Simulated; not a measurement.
# Zr2N: the cost of one run

Program: an electronic-structure code. Level of theory: DFT PBE+D3(BJ), scalar-relativistic, plane waves, PAW. These are calculated values, not measurements.

3 further runs of the same task are left out: 3 that didn't finish.

## 1. The starting structure

The structure is trigonal, space group P-3m1 (No. 164). Conventional cell: a = 3.245 Å, b = 3.245 Å, c = 30.000 Å, α = 90.00°, β = 90.00°, γ = 120.00°. Around Zr (site symmetry 3m) lie 3 N at 2.29 Å. Around N (site symmetry -3m) lie 6 Zr at 2.29 Å.

Structure file:

```cif
data_structure
_symmetry_space_group_name_H-M 'P-3m1'
_symmetry_Int_Tables_number 164
_cell_length_a 3.2447
_cell_length_b 3.2447
_cell_length_c 30.0000
_cell_angle_alpha 90.000
_cell_angle_beta 90.000
_cell_angle_gamma 120.000
_cell_volume 273.53
loop_
_atom_site_label
_atom_site_type_symbol
_atom_site_symmetry_multiplicity
_atom_site_Wyckoff_symbol
_atom_site_fract_x
_atom_site_fract_y
_atom_site_fract_z
_atom_site_occupancy
Zr1 Zr 2 d 0.33333 0.66667 0.54361 1
N1 N 1 b 0.00000 0.00000 0.50000 1
```

## 6. The grid

Atoms count from 1 in the order of the input.

The upper layer of a bilayer is slid over the lower one; relaxed at each slide: nothing; the origin of the map has Zr5 above Zr1; the distance between the facing planes is held at 4.10 Å.

First coordinate, slide of the upper layer along the first cell vector, from Zr5 above Zr1: 6 values from 0.000 to 0.833, periodic. Second coordinate, slide of the upper layer along the second cell vector, from Zr5 above Zr1: 6 values from 0.000 to 0.833, periodic.

Nothing else is relaxed. Points are written as (first, second).

The two vectors of the plane (Å): (3.217, 0.000, 0.000); (-1.609, 2.786, 0.000).

(The set-up runs are not shown.)

## 7. The run at (0/6, 0/6) of the map's two axes

input.yaml

```yaml
crystal:
  lattice:
    - [3.2172303254, 0.0, 0.0]
    - [-1.6086151627, 2.7862031916, 0.0]
    - [0.0, 0.0, 22.4911025054]
  atoms:
    - { symbol: Zr, position: [0.3333333333, 0.6666666667, 0.3110363865] }
    - { symbol: Zr, position: [0.6666666667, 0.3333333333, 0.2000791201] }
    - { symbol: "N", position: [0.0, 0.0, 0.2555577533] }
    - { symbol: Zr, position: [0.6666666667, 0.3333333333, 0.6042879624] }
    - { symbol: Zr, position: [0.3333333333, 0.6666666667, 0.493330696] }
    - { symbol: "N", position: [1.0, 1.0, 0.5488093292] }
basis:
  ecutwfc: 420
kpoints:
  mp_grid: { grid: [12, 12, 1] }
hamiltonian:
  xc: pbe
  dispersion: d3bj
scf:
  occupations: { method: gaussian, width: 0.1 }
output:
  forces: true
  eigenvalues: true
efield:
  axis: 3
  dipole_correction: true
  ramp_width: 0.04
```

The run is started by

```
dft run input.yaml --threads 1 --pin off --max-ram 3072MiB --backend cpu --events-out ev --progress --plain --runs-dir out
```

Q: Estimate wall time and peak memory on 1 thread of Arm Neoverse V2, shared host.

About 8.7 s, with a peak of 0.41 GiB.
